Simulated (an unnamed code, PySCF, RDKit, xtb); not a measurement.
**C2H6BrClSi: ranking a sample of isomers**

A sample of isomers of C2H6BrClSi is drawn. Aim: find which of them has the lowest free energy at 298.15 K, then its properties. The sample is small against all isomers, and the most stable one of this formula need not be in it. One structure proposed beforehand is put among the starts (marked given), to see whether the search confirms or beats it.

The funnel: GFN2-xTB relaxations, single points with a density functional, relaxations at B3LYP-D3(BJ)/def2-SVP, harmonic vibrations (at GFN2-xTB), and a last energy at a higher level. All values are calculated.

3 further runs of the same task are left out: 3 set aside as unsound or not needed.

### 1 Possible bonding patterns

Isomers were drawn by moving bonds and hydrogen atoms under normal valences; this is a sample, not all of them. O–O, O–halogen and N–halogen bonds and N–N–N chains are not drawn. That gives 14 candidates.

```tsv
label	SMILES	spin
c026	[SiH3]C[C@H](Cl)Br	singlet
c195	[SiH3][C@H](Br)CCl	singlet
c352	C[Si@H](Br)CCl	singlet
c406	C[C@H](Cl)[SiH2]Br	singlet
c437	C[C@]([SiH3])(Cl)Br	singlet
c455	ClCC[SiH2]Br	singlet
c520	C[SiH2][C@H](Cl)Br	singlet
c547	C[Si](C)(Cl)Br	singlet
c589	CC[Si@H](Cl)Br	singlet
c658	[SiH3][C@H](Cl)CBr	singlet
c736	C[Si@H](Cl)CBr	singlet
c798	Cl[SiH2]CCBr	singlet
c850	C[C@H](Br)[SiH2]Cl	singlet
c931	ClC[SiH2]CBr	singlet
```

Candidates are built by distance geometry, with a force field where one applies, in up to four conformers (letters a to d). 4 starts with atoms placed at random are added, to find patterns that the rules miss.

### 2 Search with GFN2-xTB

All 41 starts are relaxed the same way. One of them, c406a (drawn by moving bonds, embedded by distance geometry and MMFF94), in full:

start.xyz reads:

```xyz
11
c406a
C      0.421414    -0.623470    -1.775048
C      0.689906     0.790015    -1.215236
Br     3.871993     0.902257    -2.111826
Cl    -0.893032     1.672423    -1.164592
Si     1.863662     1.800855    -2.190888
H     -0.242519    -1.186968    -1.080229
H      1.377881    -1.203452    -1.742340
H      0.034372    -0.593834    -2.778404
H      1.033096     0.688414    -0.178869
H      1.983360     3.163963    -1.652439
H      1.432704     1.903778    -3.646903
```

Started as:

```bash
$ xtb start.xyz --gfn 2 --opt
```

Log (excerpt; [...] marks lines left out):

```text
* xtb version 6.7.1
[...]
          :  # basis functions                  44          :
[...]
          :  # electrons                        32          :
[...]
          :  Hamiltonian                  GFN2-xTB          :
[...]
          :  net charge                          0          :
          :  unpaired electrons                  0          :
[...]
   *** convergence criteria satisfied after 17 iterations ***
[...]
   *** GEOMETRY OPTIMIZATION CONVERGED AFTER 7 ITERATIONS ***
[...]
   *** convergence criteria satisfied after 3 iterations ***
[...]
         ::                     SUMMARY                     ::
         :::::::::::::::::::::::::::::::::::::::::::::::::::::
         :: total energy             -17.754172112733 Eh    ::
         :: gradient norm              0.000382687671 Eh/a0 ::
         :: HOMO-LUMO gap              5.139644509193 eV    ::
         ::.................................................::
         :: SCC energy               -17.878892798242 Eh    ::
         :: -> isotropic ES            0.026648028335 Eh    ::
         :: -> anisotropic ES         -0.006464221484 Eh    ::
         :: -> anisotropic XC         -0.014793290460 Eh    ::
         :: -> dispersion             -0.008725337901 Eh    ::
         :: repulsion energy           0.124720685510 Eh    ::
         :: add. restraining           0.000000000000 Eh    ::
         :: total charge               0.000000000000 e     ::
         :::::::::::::::::::::::::::::::::::::::::::::::::::::
[...]
        16        2.0000           -0.4121113             -11.2141 (HOMO)
        17                         -0.2232329              -6.0745 (LUMO)
[...]
     #   Z          covCN         q      C6AA      α(0)
     1   6 C        3.791    -0.104    22.495     6.755
     2   6 C        3.660    -0.029    21.388     6.636
     3  35 Br       0.829    -0.195   190.183    22.235
     4  17 Cl       1.056    -0.249   107.080    15.831
     5  14 Si       3.696     0.517    96.780    18.842
     6   1 H        0.925     0.051     2.308     2.376
     7   1 H        0.925     0.053     2.286     2.364
     8   1 H        0.925     0.044     2.401     2.423
     9   1 H        0.924     0.041     2.437     2.441
    10   1 H        0.921    -0.066     4.508     3.320
    11   1 H        0.921    -0.062     4.406     3.283
[...]
     #   Z sym  total        # sym  WBO       # sym  WBO       # sym  WBO
 ---------------------------------------------------------------------------
     1   6 C    3.993 --     2 C    1.038     8 H    0.989     6 H    0.981
                             7 H    0.978
     2   6 C    3.892 --     1 C    1.038     9 H    0.984     4 Cl   0.932
                             5 Si   0.832
     3  35 Br   1.245 --     5 Si   1.125
     4  17 Cl   0.995 --     2 C    0.932
     5  14 Si   3.748 --     3 Br   1.125    11 H    0.884    10 H    0.882
                             2 C    0.832
     6   1 H    0.997 --     1 C    0.981
     7   1 H    0.997 --     1 C    0.978
     8   1 H    0.998 --     1 C    0.989
     9   1 H    0.998 --     2 C    0.984
    10   1 H    0.996 --     5 Si   0.882
[...]
molecular dipole:
                 x           y           z       tot (Debye)
 q only:        0.466      -0.051      -0.316
   full:       -1.399       0.545      -0.106       3.825
molecular quadrupole (traceless):
[...]
          | TOTAL ENERGY              -17.754172112733 Eh   |
          | GRADIENT NORM               0.000382687671 Eh/α |
          | HOMO-LUMO GAP               5.139644509193 eV   |
           -------------------------------------------------
[...]
```

### 3 What the search left

41 of the 41 relaxations converged. 41 distinct structures remain, the lowest 22 here:

```tsv
label	start	SMILES after	spin	energy (kcal/mol)
c589a	drawn	CC[Si@H](Cl)Br	singlet	0.0
c589b	drawn	CC[Si@H](Cl)Br	singlet	0.3
c547a	drawn	C[Si](C)(Cl)Br	singlet	5.8
c406a	drawn	C[C@H](Cl)[SiH2]Br	singlet	25.3
c455d	drawn	ClCC[SiH2]Br	singlet	26.1
c455a	given	ClCC[SiH2]Br	singlet	26.1
c406b	drawn	C[C@H](Cl)[SiH2]Br	singlet	26.5
c455b	drawn	ClCC[SiH2]Br	singlet	26.9
c455c	drawn	ClCC[SiH2]Br	singlet	27.0
c798d	drawn	Cl[SiH2]CCBr	singlet	27.7
c798c	drawn	Cl[SiH2]CCBr	singlet	28.2
c850a	drawn	C[C@H](Br)[SiH2]Cl	singlet	28.3
c798a	drawn	Cl[SiH2]CCBr	singlet	28.4
c798b	drawn	Cl[SiH2]CCBr	singlet	28.6
c850b	drawn	C[C@H](Br)[SiH2]Cl	singlet	29.3
c850c	drawn	C[C@H](Br)[SiH2]Cl	singlet	29.4
c352a	drawn	C[Si@H](Br)CCl	singlet	34.9
c352b	drawn	C[Si@H](Br)CCl	singlet	34.9
c736b	drawn	C[Si@H](Cl)CBr	singlet	35.7
c736a	drawn	C[Si@H](Cl)CBr	singlet	35.9
c658a	drawn	[SiH3][C@H](Cl)CBr	singlet	57.5
c437a	drawn	C[C@]([SiH3])(Cl)Br	singlet	57.7
```

### 4 Single points on the low minima

A choice of the minima (the low ones first, few conformers of a pattern, up to a cap) and the lowest that fell apart get a single point at r2SCAN-D4/def2-SVP on the tight-binding geometry, and one at HF/STO-3G for comparison. The lowest singlets are also tried as triplets at the same geometry (label ending in t). Within 30 kcal/mol but not screened, among others: c455b, c455c, c798a, c798b, c850c. The first, c589a:

input.yaml reads:

```yaml
crystal:
  periodic: [false, false, false]
  atoms:
    - {symbol: C, position_ang: [-0.956307, -1.293471, -0.647647]}
    - {symbol: C, position_ang: [-0.664888, -0.658236, 0.708256]}
    - {symbol: Br, position_ang: [1.380543, 0.333613, 3.109250]}
    - {symbol: Cl, position_ang: [1.756070, -2.671862, 1.424887]}
    - {symbol: Si, position_ang: [1.168034, -0.758142, 1.188618]}
    - {symbol: H, position_ang: [-2.015463, -1.219226, -0.885979]}
    - {symbol: H, position_ang: [-0.681681, -2.346144, -0.649899]}
    - {symbol: H, position_ang: [-0.397109, -0.794476, -1.436968]}
    - {symbol: H, position_ang: [-1.272987, -1.152358, 1.471858]}
    - {symbol: H, position_ang: [-0.986267, 0.385364, 0.691445]}
    - {symbol: H, position_ang: [2.061352, -0.061082, 0.277964]}
basis:
  gaussian:
    orbitals: def2-SVP
hamiltonian:
  xc: {name: r2SCAN}
  dispersion: d4
scf:
  lower_state_search: "off"
```

Started as:

```bash
$ dft run input.yaml --threads 2 --pin off --max-ram 4350MiB --events-out events.jsonl --progress --plain --runs-dir runs
```

Log (excerpt; [...] marks lines left out):

```text
Warning: RAYON_NUM_THREADS=2 ignored (pool sized by the plan → 2); use --threads N
Functional definition: r2SCAN
  name "r2SCAN"
[...]
1400 factors; their error is unknown
[...]
mean field -92602.00848689 eV, -3403.0610439975 hartree, gradient 3.6e-6 eV, S^2 0.000000; 0 other end points of the search recorded, 0 dependent functions left out
reference -92602.00849631 eV, -3403.0610443437 hartree; 42, 42 occupied and 84, 84 virtual orbitals, 1400 factors
Total energy: -92602.08246351 eV, -3403.0637625880 hartree
Checks for a lower state left out: stability, starts, cluster_reference, orbital_swaps, neighbouring_geometries, increment
```

Wall time 4.2 s (2 threads of Intel Xeon at 2.50GHz (Skylake/Cascade Lake), shared host).

Relative energies in kcal/mol, each column from its lowest structure that stays in one piece:

```tsv
label	SMILES	spin	GFN2-xTB	HF/STO-3G	r2SCAN-D4/def2-SVP
c547a	C[Si](C)(Cl)Br	singlet	5.8	0.0	0.0
c589b	CC[Si@H](Cl)Br	singlet	0.3	13.9	14.4
c589a	CC[Si@H](Cl)Br	singlet	0.0	14.2	15.0
c850a	C[C@H](Br)[SiH2]Cl	singlet	28.3	48.3	49.8
c798c	Cl[SiH2]CCBr	singlet	28.2	47.0	50.8
c798d	Cl[SiH2]CCBr	singlet	27.7	47.0	51.1
c850b	C[C@H](Br)[SiH2]Cl	singlet	29.3	50.4	51.5
c406a	C[C@H](Cl)[SiH2]Br	singlet	25.3	51.0	52.4
c455d	ClCC[SiH2]Br	singlet	26.1	51.4	52.6
c455a	ClCC[SiH2]Br	singlet	26.1	51.4	52.7
c406b	C[C@H](Cl)[SiH2]Br	singlet	26.5	52.3	54.5
c557	[Br].[CH2][Si][Cl].[CH4] ‡	singlet	99.2	267.2	159.2
c547at	C[Si](C)(Cl)Br	triplet	–	–	160.8
c589bt	CC[Si@H](Cl)Br	triplet	–	–	170.3
```

‡ marks the bonded skeleton alone, with all bonds drawn single: no Lewis structure was assigned that passes a check against the bond lengths.

Measured from c547a, GFN2-xTB misplaces c406b by 34 kcal/mol against r2SCAN-D4/def2-SVP, so minima dropped on its energies alone could hide the lowest isomer.

### 5 Third filter: density-functional geometries

3 candidates are relaxed at B3LYP-D3(BJ)/def2-SVP (chosen among the lowest in one piece). The first, c547a:

input.yaml reads:

```yaml
crystal:
  periodic: [false, false, false]
  atoms:
    - symbol: C
      position_ang: [-0.818651, 1.708769, -2.157979]
    - symbol: C
      position_ang: [0.118100, 0.708846, 0.703402]
    - symbol: Br
      position_ang: [2.405486, 1.136376, -1.659253]
    - symbol: Cl
      position_ang: [0.033989, -1.382697, -1.762186]
    - symbol: Si
      position_ang: [0.305903, 0.541283, -1.175748]
    - symbol: H
      position_ang: [-0.651551, 1.611540, -3.227935]
    - symbol: H
      position_ang: [-0.638086, 2.746522, -1.891338]
    - symbol: H
      position_ang: [-1.866299, 1.494798, -1.967548]
    - symbol: H
      position_ang: [-0.890468, 0.459587, 1.020826]
    - symbol: H
      position_ang: [0.801923, 0.046256, 1.228837]
    - symbol: H
      position_ang: [0.328612, 1.723051, 1.032024]
basis:
  gaussian: {orbitals: def2-SVP}
hamiltonian: {xc: {name: B3LYP}, dispersion: d3bj}
scf: {lower_state_search: off}
relax: {f_tol: 0.006}
```

Started as:

```bash
$ dft run input.yaml --threads 2 --pin off --max-ram 4350MiB --events-out events.jsonl --progress --plain --runs-dir runs
```

Log (excerpt; [...] marks lines left out):

```text
Warning: RAYON_NUM_THREADS=2 ignored (pool sized by the plan → 2); use --threads N
[...]
Functional definition: B3LYP
  name "B3LYP"
[...]
1324 factors; integrals over basis functions are off by at most 4.2e-4 eV
[...]
mean field -92607.22743586 eV, -3403.2528368344 hartree, gradient 9.1e-6 eV, S^2 0.000000; 0 other end points of the search recorded, 0 dependent functions left out
[...]
reference -92607.22770880 eV, -3403.2528468650 hartree; 42, 42 occupied and 84, 84 virtual orbitals, 1324 factors
relax step   1: F+E_penalty+E_count = -92607.80897790 eV  Δ(F+E_penalty+E_count) = +0.000e0 eV  max|allowed force component| = 1.475e0 eV/Å  Δτ_max = 0.0000 Å  (14 SCF iters, accepted)
[...]
relax step   4: F+E_penalty+E_count = -92607.89304555 eV  Δ(F+E_penalty+E_count) = -6.521e-4 eV  max|allowed force component| = 2.273e-2 eV/Å  Δτ_max = 0.0084 Å  (14 SCF iters, accepted)
[...]
Atom 2 at     2.449182     1.134513    -1.670830 Å, force     0.001028    -0.001138    -0.000686 eV/Å
Atom 3 at    -0.007491    -1.376518    -1.744951 Å, force    -0.002249    -0.003426    -0.000625 eV/Å
Atom 4 at     0.325935     0.596406    -1.163571 Å, force     0.003474     0.000518    -0.000911 eV/Å
Atom 5 at    -0.640340     1.582591    -3.218744 Å, force    -0.001153     0.000427    -0.001957 eV/Å
Atom 6 at    -0.636404     2.759101    -1.873680 Å, force    -0.003615    -0.000460    -0.001925 eV/Å
Atom 7 at    -1.863686     1.454243    -1.921221 Å, force    -0.001105    -0.001014    -0.001316 eV/Å
Atom 8 at    -0.918290     0.444876     0.965526 Å, force    -0.000231    -0.001794     0.000895 eV/Å
Atom 9 at     0.806095     0.034579     1.199389 Å, force     0.000323    -0.000700     0.002143 eV/Å
Atom 10 at     0.314663     1.743872     1.025319 Å, force    -0.002078    -0.002032     0.002763 eV/Å
Dipole moment:    -0.355810     0.288103     0.217414 e Å
Checks for a lower state left out: stability, starts, cluster_reference, orbital_swaps, neighbouring_geometries, increment
```

Run time: 34 s. Hardware: 2 threads of Intel Xeon at 2.50GHz (Skylake/Cascade Lake), shared host.

Energy change by step (eV): 0.0000, -0.0737, -0.0834, -0.0841, -0.0842.

After the run. Bond lengths: C1–Si5 1.865 Å, C2–Si5 1.865 Å, Br3–Si5 2.248 Å, Cl4–Si5 2.084 Å, C1–H6 1.100 Å, C1–H7 1.102 Å, C1–H8 1.102 Å, C2–H9 1.102 Å, C2–H10 1.100 Å, C2–H11 1.102 Å. Some angles: C1–Si5–C2 114.2°, C1–Si5–Br3 108.5°, C1–Si5–Cl4 108.6°, C2–Si5–Br3 108.5°, C2–Si5–Cl4 108.6°, Br3–Si5–Cl4 108.3°, Si5–C1–H6 110.6°, Si5–C1–H7 110.2°, Si5–C1–H8 110.1°, Si5–C2–H9 110.1°.

### 6 Ranking at B3LYP-D3(BJ)/def2-SVP

```tsv
label	spin	r2SCAN-D4/def2-SVP (kcal/mol)	B3LYP-D3(BJ)/def2-SVP, relaxed (kcal/mol)	time
c547a	singlet	0.0	0.0	34 s
c589b	singlet	14.4	12.8	47 s
c589a	singlet	15.0	13.3	69 s
```

c547a: Bond lengths: C1–Si5 1.865 Å, C2–Si5 1.865 Å, Br3–Si5 2.248 Å, Cl4–Si5 2.084 Å, C1–H6 1.100 Å, C1–H7 1.102 Å, C1–H8 1.102 Å, C2–H9 1.102 Å, C2–H10 1.100 Å, C2–H11 1.102 Å. Some angles: C1–Si5–C2 114.2°, C1–Si5–Br3 108.5°, C1–Si5–Cl4 108.6°, C2–Si5–Br3 108.5°, C2–Si5–Cl4 108.6°, Br3–Si5–Cl4 108.3°, Si5–C1–H6 110.6°, Si5–C1–H7 110.2°, Si5–C1–H8 110.1°, Si5–C2–H9 110.1°.

c589b: Bond lengths: C1–C2 1.533 Å, C2–Si5 1.871 Å, Br3–Si5 2.241 Å, Cl4–Si5 2.078 Å, C1–H6 1.101 Å, C1–H7 1.101 Å, C1–H8 1.101 Å, C2–H9 1.105 Å, C2–H10 1.105 Å, Si5–H11 1.482 Å. Some angles: C1–C2–Si5 114.9°, C2–Si5–Br3 109.6°, C2–Si5–Cl4 109.3°, Br3–Si5–Cl4 109.0°, C1–C2–H9 110.9°, C1–C2–H10 111.1°, Si5–C2–H9 106.3°, Si5–C2–H10 106.8°, C2–C1–H6 111.0°, C2–C1–H7 111.2°.

c589a: Bond lengths: C1–C2 1.535 Å, C2–Si5 1.871 Å, Br3–Si5 2.238 Å, Cl4–Si5 2.079 Å, C1–H6 1.101 Å, C1–H7 1.101 Å, C1–H8 1.102 Å, C2–H9 1.103 Å, C2–H10 1.105 Å, Si5–H11 1.483 Å. Some angles: C1–C2–Si5 113.8°, C2–Si5–Br3 109.3°, C2–Si5–Cl4 109.2°, Br3–Si5–Cl4 109.5°, C1–C2–H9 111.1°, C1–C2–H10 111.3°, Si5–C2–H9 107.2°, Si5–C2–H10 106.8°, C2–C1–H6 111.1°, C2–C1–H7 111.1°.

### 7 Are they minima? Harmonic frequencies

The lowest few in one piece go on as finalists. In this search the thermal terms come from GFN2-xTB at its own nearest minimum. The first, c547a:

start.xyz reads:

```xyz
11
c547a
C     -0.812975     1.704707    -2.139139
C      0.112269     0.715961     0.685006
Br     2.449182     1.134513    -1.670830
Cl    -0.007491    -1.376518    -1.744951
Si     0.325935     0.596406    -1.163571
H     -0.640340     1.582591    -3.218744
H     -0.636404     2.759101    -1.873680
H     -1.863686     1.454243    -1.921221
H     -0.918290     0.444876     0.965526
H      0.806095     0.034579     1.199389
H      0.314663     1.743872     1.025319
```

Started as:

```bash
$ xtb start.xyz --gfn 2 --ohess tight
```

Log (excerpt; [...] marks lines left out):

```text
* xtb version 6.7.1
[...]
          :  # basis functions                  44          :
[...]
          :  # electrons                        32          :
[...]
          :  Hamiltonian                  GFN2-xTB          :
[...]
          :  net charge                          0          :
          :  unpaired electrons                  0          :
[...]
   *** convergence criteria satisfied after 18 iterations ***
[...]
   *** GEOMETRY OPTIMIZATION CONVERGED AFTER 7 ITERATIONS ***
[...]
   *** convergence criteria satisfied after 3 iterations ***
[...]
         ::                     SUMMARY                     ::
         :::::::::::::::::::::::::::::::::::::::::::::::::::::
         :: total energy             -17.785263146167 Eh    ::
         :: gradient norm              0.000184759757 Eh/a0 ::
         :: HOMO-LUMO gap              6.262617556421 eV    ::
         ::.................................................::
         :: SCC energy               -17.926790270667 Eh    ::
         :: -> isotropic ES            0.029877106663 Eh    ::
         :: -> anisotropic ES         -0.003183831977 Eh    ::
         :: -> anisotropic XC         -0.012774333552 Eh    ::
         :: -> dispersion             -0.008545438787 Eh    ::
         :: repulsion energy           0.141527124500 Eh    ::
         :: add. restraining           0.000000000000 Eh    ::
         :: total charge               0.000000000000 e     ::
         :::::::::::::::::::::::::::::::::::::::::::::::::::::
[...]
        16        2.0000           -0.4207671             -11.4497 (HOMO)
        17                         -0.1906193              -5.1870 (LUMO)
[...]
molecular dipole:
                 x           y           z       tot (Debye)
 q only:       -0.561       0.644       0.409
   full:       -2.073      -0.120       0.637       5.521
molecular quadrupole (traceless):
[...]
          | TOTAL ENERGY              -17.785263146259 Eh   |
          | TOTAL ENTHALPY            -17.699430789403 Eh   |
          | TOTAL FREE ENERGY         -17.743851362678 Eh   |
          | GRADIENT NORM               0.000184790302 Eh/α |
[...]
```

### 8 Thermal terms of the finalists

As xtb prints them, at 298.15 K, with its own treatment of low modes:

```tsv
label	SMILES	spin	lowest mode (cm⁻¹)	zero-point (kcal/mol)	G − E (kcal/mol)
c547a	C[Si](C)(Cl)Br	singlet	99	47.9	26.0
c589b	CC[Si@H](Cl)Br	singlet	49	48.0	26.6
c589a	CC[Si@H](Cl)Br	singlet	52	47.9	26.5
```

### 9 Last filter: a higher level

Single points at CCSD(T)/def2-SVP + MP2/def2-TZVPP - MP2/def2-SVP on the refined geometries decide the order.

c547a, CCSD(T)/def2-SVP:

input.yaml reads:

```yaml
crystal:
  periodic: [false, false, false]
  atoms:
    - {symbol: C, position_ang: [-0.812975, 1.704707, -2.139139]}
    - {symbol: C, position_ang: [0.112269, 0.715961, 0.685006]}
    - {symbol: Br, position_ang: [2.449182, 1.134513, -1.670830]}
    - {symbol: Cl, position_ang: [-0.007491, -1.376518, -1.744951]}
    - {symbol: Si, position_ang: [0.325935, 0.596406, -1.163571]}
    - {symbol: H, position_ang: [-0.640340, 1.582591, -3.218744]}
    - {symbol: H, position_ang: [-0.636404, 2.759101, -1.873680]}
    - {symbol: H, position_ang: [-1.863686, 1.454243, -1.921221]}
    - {symbol: H, position_ang: [-0.918290, 0.444876, 0.965526]}
    - {symbol: H, position_ang: [0.806095, 0.034579, 1.199389]}
    - {symbol: H, position_ang: [0.314663, 1.743872, 1.025319]}
basis:
  gaussian:
    orbitals: def2-SVP
correlation:
  method: ccsd_t
  frozen_orbitals: {Br: 9, H: 0, Cl: 5, C: 1, Si: 5}
```

Started as:

```bash
$ dft run input.yaml --threads 2 --pin off --max-ram 4350MiB --events-out events.jsonl --progress --plain --runs-dir runs
```

Log (excerpt; [...] marks lines left out):

```text
Warning: RAYON_NUM_THREADS=2 ignored (pool sized by the plan → 2); use --threads N
Functional definition: HF
  name "HF"
[...]
1238 factors; integrals over basis functions are off by at most 1.2e-3 eV
[...]
mean field -92507.95665233 eV, -3399.6047028281 hartree, gradient 9.1e-6 eV, S^2 0.000000; 0 other end points of the search recorded, 0 dependent functions left out
21 core orbitals not correlated: weight in the atoms' cores, before any rotation towards them, 1.000 or more for the frozen orbitals, at most 0.000 for the correlated occupied ones
reference -92507.95665233 eV, -3399.6047028281 hartree; 21, 21 occupied and 84, 84 virtual orbitals, 1238 factors
second order -20.34284331 eV of doubles, -0.00000000 eV of singles
cycle   1  -21.20738033 eV  change   -8.6e-1 eV  update   8.4e-2
[...]
cycle   7  -21.72531509 eV  change    2.7e-6 eV  update   4.2e-5
perturbative correction -0.55576615 eV, -0.0204240292 hartree
Total energy: -92530.23773357 eV, -3400.4235174610 hartree
```

It took 33 s on 2 threads of Intel Xeon at 2.50GHz (Skylake/Cascade Lake), shared host; peak memory 0.72 GiB.

(Continued in part 2 of 2.)
